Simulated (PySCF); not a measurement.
**C₂H₃F₂Ga: NMR shifts at several levels of theory**

How much do the NMR shifts of C₂H₃F₂Ga (`F/C=[CH]\[GaH][F]`) depend on the level of theory, and what does each level cost?

The runs use PySCF 2.14.0, with density-fitted response routines of our own; the level of theory stands in each step. All values are computed, except where a source is named. Atoms count from 0, in the outputs and in this text.

**1. Starting geometry**

8 atoms, charge 0, multiplicity 1; geometry from: GFN2-xTB. The atoms were then displaced at random by about 0.01 Å, so the start is not that level's minimum.

Bonds of the start (Å): F0–C1 1.35, C1–C2 1.33, C2–Ga3 1.97, Ga3–F4 1.76, C1–H5 1.08, C2–H6 1.09, Ga3–H7 1.55.

**2. Relaxing the molecule at PBE0-D3(BJ)/def2-SVP**

Job settings and geometry (Å):

```
{"job": {"xc": "PBE0", "basis": "def2-SVP", "d3": "d3bj", "grid": 1, "shake": 0.01, "kind": "geom"}, "charge": 0, "multiplicity": 1}
F      0.693910     1.443560     0.251510
C      1.296170     0.256910     0.016470
C      0.491740    -0.767650    -0.231360
Ga    -1.323800    -0.008590    -0.069300
F     -2.374380    -0.639560     1.200060
H      2.373590     0.362550     0.074090
H      0.943080    -1.745630    -0.397500
H     -2.045170     1.079290    -0.896450
```

Launch:

```sh
OMP_NUM_THREADS=1 python probes_run.py task.json out
```

One launch serves the whole session: the jobs run in the order shown.

Log:

```text
step   0  E = -2201.56479312  max force = 0.013379
step   1  E = -2201.56808067  max force = 0.005068
step   2  E = -2201.56914129  max force = 0.013632
step   3  E = -2201.56907998  max force = 0.014786
step   4  E = -2201.57038134  max force = 0.003268
step   5  E = -2201.57057505  max force = 0.001079
step   6  E = -2201.57096734  max force = 0.007018
step   7  E = -2201.57176126  max force = 0.010728
step   8  E = -2201.57264267  max force = 0.010662
step   9  E = -2201.57306022  max force = 0.002086
step  10  E = -2201.57316294  max force = 0.001640
step  11  E = -2201.57318103  max force = 0.000543
step  12  E = -2201.57318598  max force = 0.000162
optimisation converged
```

Run time: 59 s. Hardware: 1 thread of Arm Neoverse V1, shared host; peak memory 0.41 GiB.

The steps of the relaxation: (the energy doesn't fall at every step)

| step | energy from step 0 (eV) | largest force component (eV/Å) |
| --- | --- | --- |
| 0 | 0.0000 | 0.6880 |
| 1 | -0.0895 | 0.2606 |
| 2 | -0.1183 | 0.7010 |
| 3 | -0.1167 | 0.7603 |
| 4 | -0.1521 | 0.1680 |
| 5 | -0.1573 | 0.0555 |
| 6 | -0.1680 | 0.3609 |
| 7 | -0.1896 | 0.5517 |
| 8 | -0.2136 | 0.5483 |
| 9 | -0.2250 | 0.1073 |
| 10 | -0.2278 | 0.0843 |
| 11 | -0.2282 | 0.0279 |
| 12 | -0.2284 | 0.0083 |

Distances of close pairs at the start and the end, largest changes first:

| bond | before (Å) | after (Å) | change (Å) |
| --- | --- | --- | --- |
| C2–Ga3 | 1.974 | 1.934 | -0.040 |
| F0–C1 | 1.351 | 1.331 | -0.020 |
| C1–H5 | 1.084 | 1.097 | +0.012 |
| Ga3–H7 | 1.545 | 1.554 | +0.008 |
| C1–C2 | 1.326 | 1.332 | +0.006 |
| C2–H6 | 1.090 | 1.094 | +0.004 |
| Ga3–F4 | 1.764 | 1.761 | -0.003 |

The next job starts from the end point, and lists it.

| at the end point | value |
| --- | --- |
| rotational constants (GHz, main isotopes) | 11.474, 1.628, 1.427 |
| dipole moment (D) | 2.54 |

**3. NMR shieldings: HF/pcSseg-2**

Job settings and geometry (Å):

```
{"job": {"kind": "nmr", "xc": "HF", "basis": "pcSseg-2", "pop": false}, "charge": 0, "multiplicity": 1}
F      1.199303     1.633071    -0.413083
C      1.407879     0.344136    -0.153945
C      0.414834    -0.512850     0.077375
Ga    -1.452382    -0.008763     0.066032
F     -2.504428    -1.356812     0.487757
H      2.478909     0.108767    -0.158950
H      0.708681    -1.546417     0.282507
H     -2.197569     1.319703    -0.240124
```

With the program's defaults for keys left out, this is: GIAO HF/pcSseg-2 NMR shielding, non-relativistic, gas phase.

Log:

```text
final grid: 75032 points
cycle   1  E = -2199.6088921205  dE = -1.476e-01  |g| = 9.295e-01  |ddm| = 2.003e+00
cycle   2  E = -2199.6976067629  dE = -8.871e-02  |g| = 7.030e-01  |ddm| = 6.307e-01
cycle   3  E = -2199.7494026404  dE = -5.180e-02  |g| = 7.368e-02  |ddm| = 2.392e-01
cycle   4  E = -2199.7509609169  dE = -1.558e-03  |g| = 3.455e-02  |ddm| = 8.940e-02
cycle   5  E = -2199.7511825865  dE = -2.217e-04  |g| = 9.062e-03  |ddm| = 2.468e-02
cycle   6  E = -2199.7512071272  dE = -2.454e-05  |g| = 2.475e-03  |ddm| = 9.961e-03
cycle   7  E = -2199.7512101259  dE = -2.999e-06  |g| = 9.884e-04  |ddm| = 3.151e-03
cycle   8  E = -2199.7512107035  dE = -5.776e-07  |g| = 3.825e-04  |ddm| = 1.330e-03
cycle   9  E = -2199.7512107837  dE = -8.023e-08  |g| = 1.103e-04  |ddm| = 6.178e-04
cycle  10  E = -2199.7512107913  dE = -7.575e-09  |g| = 4.283e-05  |ddm| = 1.842e-04
cycle  11  E = -2199.7512107926  dE = -1.297e-09  |g| = 1.345e-05  |ddm| = 8.591e-05
cycle  12  E = -2199.7512107927  dE = -1.155e-10  |g| = 4.305e-06  |ddm| = 2.632e-05
converged SCF energy = -2199.7512107927

GIAO shielding tensors (ppm)
atom      isotropic    diamagn.    paramagn.     s11        s22        s33       span
  0 F      313.523     469.446    -155.923    207.040    335.432    398.096    191.055
  1 C       13.528     245.079    -231.551   -135.212     86.430     89.367    224.579
  2 C       82.369     250.371    -168.003    -42.630    115.424    174.313    216.943
  3 Ga    1586.512    2637.361   -1050.849   1411.467   1418.541   1929.529    518.061
  4 F      389.315     469.794     -80.479    290.933    390.906    486.108    195.175
  5 H       24.238      27.942      -3.704     21.201     22.792     28.721      7.520
  6 H       26.529      29.923      -3.394     24.686     26.053     28.848      4.163
  7 H       26.579      27.555      -0.976     20.307     21.703     37.728     17.421
```

It took 35 s on 1 thread of Arm Neoverse V1, shared host; peak memory 0.95 GiB.

Shifts follow as δ = σ(reference) − σ, with reference shieldings (ppm) from runs at the same level and on the same kind of geometry: ¹H TMS 31.68, ¹³C TMS 191.5, ¹⁹F CFCl3 245.3, ⁷¹Ga GaH4- 1831. The references are single molecules in the gas phase, so shifts against H2O, NH3, PH3, H3PO4 or CFCl3 are not on the usual liquid scales and can be off by tens of ppm. Shifts against hydride references such as AlH4− lie on their own scale.

| atoms | environment | σ (ppm) | δ (ppm) |
| --- | --- | --- | --- |
| C1 | alkene CH bonded to F | 13.5 | 177.9 |
| C2 | alkene CH | 82.4 | 109.1 |
| H5 | hydrogen on an alkene CH bonded to F | 24.24 | 7.44 |
| H6 | hydrogen on an alkene CH | 26.53 | 5.15 |
| H7 | hydrogen on a Ga bonded to C, F | 26.58 | 5.10 |
| F0 | vinylic fluorine | 313.5 | -68.2 |
| F4 | fluorine bonded to Ga | 389.3 | -144.0 |
| Ga3 | Ga bonded to C, F, H | 1587 | 244 |

**4. Shielding tensors: LDA/pcSseg-2**

Same as in step 3 but for these lines:

```diff
@@ -1,2 +1,2 @@
-{"job": {"kind": "nmr", "xc": "HF", "basis": "pcSseg-2", "pop": false}, "charge": 0, "multiplicity": 1}
+{"job": {"kind": "nmr", "xc": "LDA", "basis": "pcSseg-2", "pop": false}, "charge": 0, "multiplicity": 1}
 F      1.199303     1.633071    -0.413083
```

With the program's defaults for keys left out, this is: GIAO LDA/pcSseg-2 NMR shielding, non-relativistic, gas phase.

Log:

```text
coarse grid: 35792 points
cycle   1  E = -2197.4905710699  dE = -6.016e-02  |g| = 1.770e+00  |ddm| = 2.282e+00
cycle   2  E = -2195.6937017460  dE =  1.797e+00  |g| = 3.926e+00  |ddm| = 2.155e+00
cycle   3  E = -2197.5913131688  dE = -1.898e+00  |g| = 1.001e+00  |ddm| = 1.862e+00
cycle   4  E = -2197.7474373387  dE = -1.561e-01  |g| = 1.419e-01  |ddm| = 5.108e-01
cycle   5  E = -2197.7488093130  dE = -1.372e-03  |g| = 7.259e-02  |ddm| = 1.132e-01
cycle   6  E = -2197.7492220221  dE = -4.127e-04  |g| = 5.183e-02  |ddm| = 6.173e-02
cycle   7  E = -2197.7498786358  dE = -6.566e-04  |g| = 1.147e-02  |ddm| = 3.430e-02
cycle   8  E = -2197.7499048620  dE = -2.623e-05  |g| = 3.159e-03  |ddm| = 8.323e-03
cycle   9  E = -2197.7499066924  dE = -1.830e-06  |g| = 7.964e-04  |ddm| = 2.144e-03
final grid: 75032 points
cycle  10  E = -2197.7498912774  dE = -2.101e-07  |g| = 1.522e-03  |ddm| = 2.050e-03
cycle  11  E = -2197.7498894917  dE =  1.786e-06  |g| = 3.505e-03  |ddm| = 2.615e-03
cycle  12  E = -2197.7498917083  dE = -2.217e-06  |g| = 4.152e-04  |ddm| = 1.752e-03
cycle  13  E = -2197.7498917388  dE = -3.057e-08  |g| = 6.230e-05  |ddm| = 2.603e-04
cycle  14  E = -2197.7498917398  dE = -9.568e-10  |g| = 2.052e-05  |ddm| = 6.319e-05
converged SCF energy = -2197.7498917398

GIAO shielding tensors (ppm)
atom      isotropic    diamagn.    paramagn.     s11        s22        s33       span
  0 F      224.445     470.128    -245.682     92.229    222.405    358.702    266.473
  1 C       -4.160     247.167    -251.327   -123.632     50.134     61.019    184.651
  2 C       60.632     252.235    -191.603    -53.993     88.908    146.981    200.974
  3 Ga    1224.192    2638.900   -1414.709   1027.699   1105.379   1539.498    511.799
  4 F      254.937     469.058    -214.121     62.440    264.114    438.257    375.817
  5 H       23.064      28.004      -4.940     20.220     22.546     26.425      6.206
  6 H       25.295      29.610      -4.315     23.475     24.302     28.108      4.633
  7 H       24.166      26.193      -2.027     18.105     18.944     35.449     17.344
```

Wall time 31 s (1 thread of Arm Neoverse V1, shared host); peak memory 0.77 GiB.

In short: δ C1 184.4, C2 119.7, F0 -86.2, F4 -116.7, H5 7.71, H7 6.61 ppm.

**5. Shielding tensors: PBE/pcSseg-2**

Same as in step 4 but for these lines:

```diff
@@ -1,2 +1,2 @@
-{"job": {"kind": "nmr", "xc": "LDA", "basis": "pcSseg-2", "pop": false}, "charge": 0, "multiplicity": 1}
+{"job": {"kind": "nmr", "xc": "PBE", "basis": "pcSseg-2", "pop": false}, "charge": 0, "multiplicity": 1}
 F      1.199303     1.633071    -0.413083
```

Method: GIAO PBE/pcSseg-2 NMR shielding, non-relativistic, gas phase.

Log:

```text
coarse grid: 35792 points
cycle   1  E = -2201.9017606687  dE = -4.631e-02  |g| = 1.693e+00  |ddm| = 2.159e+00
cycle   2  E = -2200.0403970288  dE =  1.861e+00  |g| = 3.870e+00  |ddm| = 2.266e+00
cycle   3  E = -2202.0079385162  dE = -1.968e+00  |g| = 9.650e-01  |ddm| = 1.944e+00
cycle   4  E = -2202.1550692720  dE = -1.471e-01  |g| = 1.415e-01  |ddm| = 5.259e-01
cycle   5  E = -2202.1566360466  dE = -1.567e-03  |g| = 6.256e-02  |ddm| = 1.046e-01
cycle   6  E = -2202.1569894744  dE = -3.534e-04  |g| = 4.296e-02  |ddm| = 5.136e-02
cycle   7  E = -2202.1574379766  dE = -4.485e-04  |g| = 1.037e-02  |ddm| = 2.952e-02
cycle   8  E = -2202.1574601402  dE = -2.216e-05  |g| = 2.422e-03  |ddm| = 7.811e-03
cycle   9  E = -2202.1574612817  dE = -1.142e-06  |g| = 7.934e-04  |ddm| = 1.983e-03
final grid: 75032 points
cycle  10  E = -2202.1574615574  dE = -1.885e-07  |g| = 1.332e-03  |ddm| = 2.197e-03
cycle  11  E = -2202.1574603769  dE =  1.180e-06  |g| = 2.676e-03  |ddm| = 2.568e-03
cycle  12  E = -2202.1574619577  dE = -1.581e-06  |g| = 4.294e-04  |ddm| = 1.639e-03
cycle  13  E = -2202.1574619882  dE = -3.052e-08  |g| = 5.312e-05  |ddm| = 2.542e-04
cycle  14  E = -2202.1574619888  dE = -6.130e-10  |g| = 1.959e-05  |ddm| = 4.980e-05
converged SCF energy = -2202.1574619888

GIAO shielding tensors (ppm)
atom      isotropic    diamagn.    paramagn.     s11        s22        s33       span
  0 F      227.035     470.668    -243.633     96.058    232.660    352.387    256.329
  1 C        0.614     247.395    -246.781   -115.999     54.549     63.291    179.290
  2 C       66.363     252.234    -185.871    -44.275     94.970    148.393    192.667
  3 Ga    1300.492    2638.996   -1338.504   1137.294   1168.693   1595.488    458.194
  4 F      268.186     470.341    -202.155     87.348    283.344    433.866    346.518
  5 H       23.478      28.187      -4.709     20.702     22.907     26.824      6.122
  6 H       25.882      30.019      -4.137     24.218     24.839     28.590      4.372
  7 H       24.974      27.116      -2.142     18.939     19.786     36.196     17.256
```

It took 39 s on 1 thread of Arm Neoverse V1, shared host; peak memory 0.91 GiB.

In short: δ C1 178.8, C2 113.0, F0 -84.1, F4 -125.3, H5 7.70, H7 6.20 ppm.

**6. NMR shieldings: BLYP/pcSseg-2**

Same as in step 5 but for these lines:

```diff
@@ -1,2 +1,2 @@
-{"job": {"kind": "nmr", "xc": "PBE", "basis": "pcSseg-2", "pop": false}, "charge": 0, "multiplicity": 1}
+{"job": {"kind": "nmr", "xc": "BLYP", "basis": "pcSseg-2", "pop": false}, "charge": 0, "multiplicity": 1}
 F      1.199303     1.633071    -0.413083
```

Method: GIAO BLYP/pcSseg-2 NMR shielding, non-relativistic, gas phase.

Log:

```text
coarse grid: 35792 points
cycle   1  E = -2202.4948756905  dE = -2.511e-02  |g| = 1.749e+00  |ddm| = 2.147e+00
cycle   2  E = -2200.3534487584  dE =  2.141e+00  |g| = 4.089e+00  |ddm| = 2.455e+00
cycle   3  E = -2202.6018766881  dE = -2.248e+00  |g| = 1.035e+00  |ddm| = 2.111e+00
cycle   4  E = -2202.7698260226  dE = -1.679e-01  |g| = 1.429e-01  |ddm| = 5.594e-01
cycle   5  E = -2202.7715116328  dE = -1.686e-03  |g| = 6.643e-02  |ddm| = 1.188e-01
cycle   6  E = -2202.7721057535  dE = -5.941e-04  |g| = 3.862e-02  |ddm| = 5.452e-02
cycle   7  E = -2202.7724432937  dE = -3.375e-04  |g| = 1.297e-02  |ddm| = 2.790e-02
cycle   8  E = -2202.7724782295  dE = -3.494e-05  |g| = 3.735e-03  |ddm| = 9.378e-03
cycle   9  E = -2202.7724808772  dE = -2.648e-06  |g| = 9.256e-04  |ddm| = 2.652e-03
final grid: 75032 points
cycle  10  E = -2202.7724642912  dE = -7.770e-08  |g| = 1.680e-03  |ddm| = 2.422e-03
cycle  11  E = -2202.7724620839  dE =  2.207e-06  |g| = 3.829e-03  |ddm| = 3.082e-03
cycle  12  E = -2202.7724648619  dE = -2.778e-06  |g| = 4.522e-04  |ddm| = 2.018e-03
cycle  13  E = -2202.7724648992  dE = -3.737e-08  |g| = 8.186e-05  |ddm| = 3.089e-04
cycle  14  E = -2202.7724649009  dE = -1.680e-09  |g| = 1.996e-05  |ddm| = 7.316e-05
cycle  15  E = -2202.7724649010  dE = -5.821e-11  |g| = 3.950e-06  |ddm| = 1.464e-05
converged SCF energy = -2202.7724649010

GIAO shielding tensors (ppm)
atom      isotropic    diamagn.    paramagn.     s11        s22        s33       span
  0 F      230.781     471.487    -240.707    102.123    240.524    349.695    247.571
  1 C       -4.005     245.972    -249.977   -121.586     50.828     58.743    180.329
  2 C       60.538     251.352    -190.814    -51.426     90.191    142.849    194.275
  3 Ga    1286.727    2638.541   -1351.814   1112.547   1163.285   1584.350    471.803
  4 F      263.183     471.334    -208.152     80.408    279.592    429.548    349.140
  5 H       23.663      28.610      -4.947     20.953     23.097     26.939      5.986
  6 H       26.157      30.462      -4.305     24.367     25.195     28.909      4.543
  7 H       25.148      27.116      -1.968     19.128     19.964     36.352     17.224
```

It took 43 s on 1 thread of Arm Neoverse V1, shared host; peak memory 0.83 GiB.

This run: δ C1 179.0, C2 114.5, F0 -87.7, F4 -120.1, H5 7.71, H7 6.23 ppm.

**7. Nuclear shieldings: BP86/pcSseg-2**

Same as in step 6 but for these lines:

```diff
@@ -1,2 +1,2 @@
-{"job": {"kind": "nmr", "xc": "BLYP", "basis": "pcSseg-2", "pop": false}, "charge": 0, "multiplicity": 1}
+{"job": {"kind": "nmr", "xc": "BP86", "basis": "pcSseg-2", "pop": false}, "charge": 0, "multiplicity": 1}
 F      1.199303     1.633071    -0.413083
```

Method: GIAO BP86/pcSseg-2 NMR shielding, non-relativistic, gas phase.

Log:

```text
coarse grid: 35792 points
cycle   1  E = -2202.7461455799  dE = -4.303e-02  |g| = 1.691e+00  |ddm| = 2.157e+00
cycle   2  E = -2200.8836818146  dE =  1.862e+00  |g| = 3.876e+00  |ddm| = 2.171e+00
cycle   3  E = -2202.8546388255  dE = -1.971e+00  |g| = 9.558e-01  |ddm| = 1.864e+00
cycle   4  E = -2202.9990934008  dE = -1.445e-01  |g| = 1.449e-01  |ddm| = 5.057e-01
cycle   5  E = -2203.0007208932  dE = -1.627e-03  |g| = 6.277e-02  |ddm| = 1.009e-01
cycle   6  E = -2203.0011302412  dE = -4.093e-04  |g| = 4.002e-02  |ddm| = 4.864e-02
cycle   7  E = -2203.0015107177  dE = -3.805e-04  |g| = 1.090e-02  |ddm| = 2.712e-02
cycle   8  E = -2203.0015352658  dE = -2.455e-05  |g| = 2.355e-03  |ddm| = 7.908e-03
cycle   9  E = -2203.0015362711  dE = -1.005e-06  |g| = 8.351e-04  |ddm| = 1.957e-03
final grid: 75032 points
cycle  10  E = -2203.0015292324  dE = -2.993e-07  |g| = 1.452e-03  |ddm| = 2.364e-03
cycle  11  E = -2203.0015276610  dE =  1.571e-06  |g| = 2.882e-03  |ddm| = 2.709e-03
cycle  12  E = -2203.0015296281  dE = -1.967e-06  |g| = 4.405e-04  |ddm| = 1.732e-03
cycle  13  E = -2203.0015296591  dE = -3.106e-08  |g| = 5.324e-05  |ddm| = 2.452e-04
cycle  14  E = -2203.0015296597  dE = -5.225e-10  |g| = 1.745e-05  |ddm| = 4.200e-05
converged SCF energy = -2203.0015296597

GIAO shielding tensors (ppm)
atom      isotropic    diamagn.    paramagn.     s11        s22        s33       span
  0 F      229.181     469.909    -240.728     99.884    233.847    353.812    253.928
  1 C        0.899     247.627    -246.728   -115.537     54.726     63.507    179.044
  2 C       66.182     252.120    -185.938    -43.850     94.200    148.197    192.047
  3 Ga    1288.295    2639.245   -1350.950   1119.649   1161.366   1583.869    464.220
  4 F      266.830     469.599    -202.769     84.456    282.497    433.538    349.081
  5 H       23.553      28.237      -4.684     20.791     23.008     26.859      6.068
  6 H       25.947      30.079      -4.132     24.298     24.878     28.666      4.368
  7 H       24.959      27.005      -2.046     18.946     19.754     36.177     17.231
```

Run time: 36 s. Hardware: 1 thread of Arm Neoverse V1, shared host; peak memory 0.85 GiB.

Key values: δ C1 178.3, C2 113.0, F0 -85.2, F4 -122.9, H5 7.68, H7 6.28 ppm.

**8. NMR shieldings: OPBE/pcSseg-2**

Same as in step 7 but for these lines:

```diff
@@ -1,2 +1,2 @@
-{"job": {"kind": "nmr", "xc": "BP86", "basis": "pcSseg-2", "pop": false}, "charge": 0, "multiplicity": 1}
+{"job": {"kind": "nmr", "xc": "OPBE", "basis": "pcSseg-2", "pop": false}, "charge": 0, "multiplicity": 1}
 F      1.199303     1.633071    -0.413083
```

With the program's defaults for keys left out, this is: GIAO OPBE/pcSseg-2 NMR shielding, non-relativistic, gas phase.

Log:

```text
coarse grid: 35792 points
cycle   1  E = -2202.9294758086  dE = -1.136e-01  |g| = 1.366e+00  |ddm| = 2.166e+00
cycle   2  E = -2201.5127668018  dE =  1.417e+00  |g| = 3.221e+00  |ddm| = 2.222e+00
cycle   3  E = -2203.0421451395  dE = -1.529e+00  |g| = 6.963e-01  |ddm| = 1.854e+00
cycle   4  E = -2203.1227255844  dE = -8.058e-02  |g| = 1.796e-01  |ddm| = 4.897e-01
cycle   5  E = -2203.1259714020  dE = -3.246e-03  |g| = 4.290e-02  |ddm| = 9.333e-02
cycle   6  E = -2203.1262427385  dE = -2.713e-04  |g| = 1.958e-02  |ddm| = 3.135e-02
cycle   7  E = -2203.1263079495  dE = -6.521e-05  |g| = 9.207e-03  |ddm| = 1.548e-02
cycle   8  E = -2203.1263247209  dE = -1.677e-05  |g| = 3.418e-03  |ddm| = 7.651e-03
cycle   9  E = -2203.1263275510  dE = -2.830e-06  |g| = 1.011e-03  |ddm| = 3.089e-03
final grid: 75032 points
cycle  10  E = -2203.1263833515  dE =  3.310e-07  |g| = 2.123e-03  |ddm| = 2.855e-03
cycle  11  E = -2203.1263782076  dE =  5.144e-06  |g| = 4.931e-03  |ddm| = 3.941e-03
cycle  12  E = -2203.1263843755  dE = -6.168e-06  |g| = 6.169e-04  |ddm| = 2.941e-03
cycle  13  E = -2203.1263844604  dE = -8.492e-08  |g| = 6.124e-05  |ddm| = 4.161e-04
cycle  14  E = -2203.1263844613  dE = -8.404e-10  |g| = 2.253e-05  |ddm| = 7.198e-05
converged SCF energy = -2203.1263844613

GIAO shielding tensors (ppm)
atom      isotropic    diamagn.    paramagn.     s11        s22        s33       span
  0 F      232.750     471.363    -238.613    102.837    236.754    358.659    255.822
  1 C       11.915     249.208    -237.293   -100.599     65.345     71.000    171.599
  2 C       78.421     253.098    -174.677    -27.483    105.524    157.223    184.705
  3 Ga    1377.063    2640.921   -1263.857   1218.263   1244.834   1668.093    449.830
  4 F      296.938     470.970    -174.032    138.779    320.060    431.975    293.196
  5 H       23.549      27.702      -4.153     20.703     22.922     27.022      6.319
  6 H       25.931      29.690      -3.759     24.528     24.744     28.521      3.993
  7 H       25.395      27.817      -2.422     19.333     20.293     36.559     17.227
```

Wall time 35 s (1 thread of Arm Neoverse V1, shared host); peak memory 0.85 GiB.

Key values: δ C1 172.5, C2 106.0, F0 -77.6, F4 -141.8, H5 7.65, H7 5.80 ppm.

**9. Nuclear shieldings: KT2/pcSseg-2**

Same as in step 8 but for these lines:

```diff
@@ -1,2 +1,2 @@
-{"job": {"kind": "nmr", "xc": "OPBE", "basis": "pcSseg-2", "pop": false}, "charge": 0, "multiplicity": 1}
+{"job": {"kind": "nmr", "xc": "KT2", "basis": "pcSseg-2", "pop": false}, "charge": 0, "multiplicity": 1}
 F      1.199303     1.633071    -0.413083
```

Level: GIAO KT2/pcSseg-2 NMR shielding, non-relativistic, gas phase.

Log:

```text
coarse grid: 35792 points
cycle   1  E = -2214.6209601415  dE = -5.416e-02  |g| = 1.217e+00  |ddm| = 2.189e+00
cycle   2  E = -2212.5901840628  dE =  2.031e+00  |g| = 3.460e+00  |ddm| = 2.402e+00
cycle   3  E = -2214.7370723896  dE = -2.147e+00  |g| = 6.647e-01  |ddm| = 2.031e+00
cycle   4  E = -2214.8157396071  dE = -7.867e-02  |g| = 2.364e-01  |ddm| = 5.671e-01
cycle   5  E = -2214.8227565514  dE = -7.017e-03  |g| = 5.696e-02  |ddm| = 1.155e-01
cycle   6  E = -2214.8233261653  dE = -5.696e-04  |g| = 2.977e-02  |ddm| = 4.901e-02
cycle   7  E = -2214.8234997917  dE = -1.736e-04  |g| = 1.236e-02  |ddm| = 2.185e-02
cycle   8  E = -2214.8235291463  dE = -2.935e-05  |g| = 4.636e-03  |ddm| = 9.017e-03
cycle   9  E = -2214.8235341978  dE = -5.051e-06  |g| = 1.772e-03  |ddm| = 4.207e-03
final grid: 75032 points
cycle  10  E = -2214.8235192313  dE =  1.438e-06  |g| = 3.925e-03  |ddm| = 4.109e-03
cycle  11  E = -2214.8235053940  dE =  1.384e-05  |g| = 9.225e-03  |ddm| = 8.159e-03
cycle  12  E = -2214.8235219778  dE = -1.658e-05  |g| = 8.275e-04  |ddm| = 5.865e-03
cycle  13  E = -2214.8235221526  dE = -1.748e-07  |g| = 9.014e-05  |ddm| = 5.463e-04
cycle  14  E = -2214.8235221551  dE = -2.578e-09  |g| = 1.785e-05  |ddm| = 1.042e-04
cycle  15  E = -2214.8235221552  dE = -4.684e-11  |g| = 1.397e-05  |ddm| = 2.013e-05
converged SCF energy = -2214.8235221552

GIAO shielding tensors (ppm)
atom      isotropic    diamagn.    paramagn.     s11        s22        s33       span
  0 F      234.269     470.409    -236.140    105.659    253.423    343.725    238.066
  1 C       11.949     248.578    -236.630    -97.164     63.981     69.029    166.192
  2 C       76.707     252.808    -176.100    -26.340    105.356    151.106    177.446
  3 Ga    1355.707    2643.897   -1288.190   1197.780   1227.281   1642.061    444.281
  4 F      270.057     470.404    -200.346     87.740    287.550    434.882    347.141
  5 H       23.492      27.785      -4.293     20.640     23.045     26.791      6.152
  6 H       26.051      29.703      -3.652     24.739     24.956     28.457      3.719
  7 H       25.029      27.074      -2.045     19.018     19.893     36.176     17.158
```

Wall time 38 s (1 thread of Arm Neoverse V1, shared host); peak memory 0.85 GiB.

This run: δ C1 170.3, C2 105.6, F0 -97.9, F4 -133.7, H5 7.68, H7 6.15 ppm.

(Continued in part 2 of 2.)
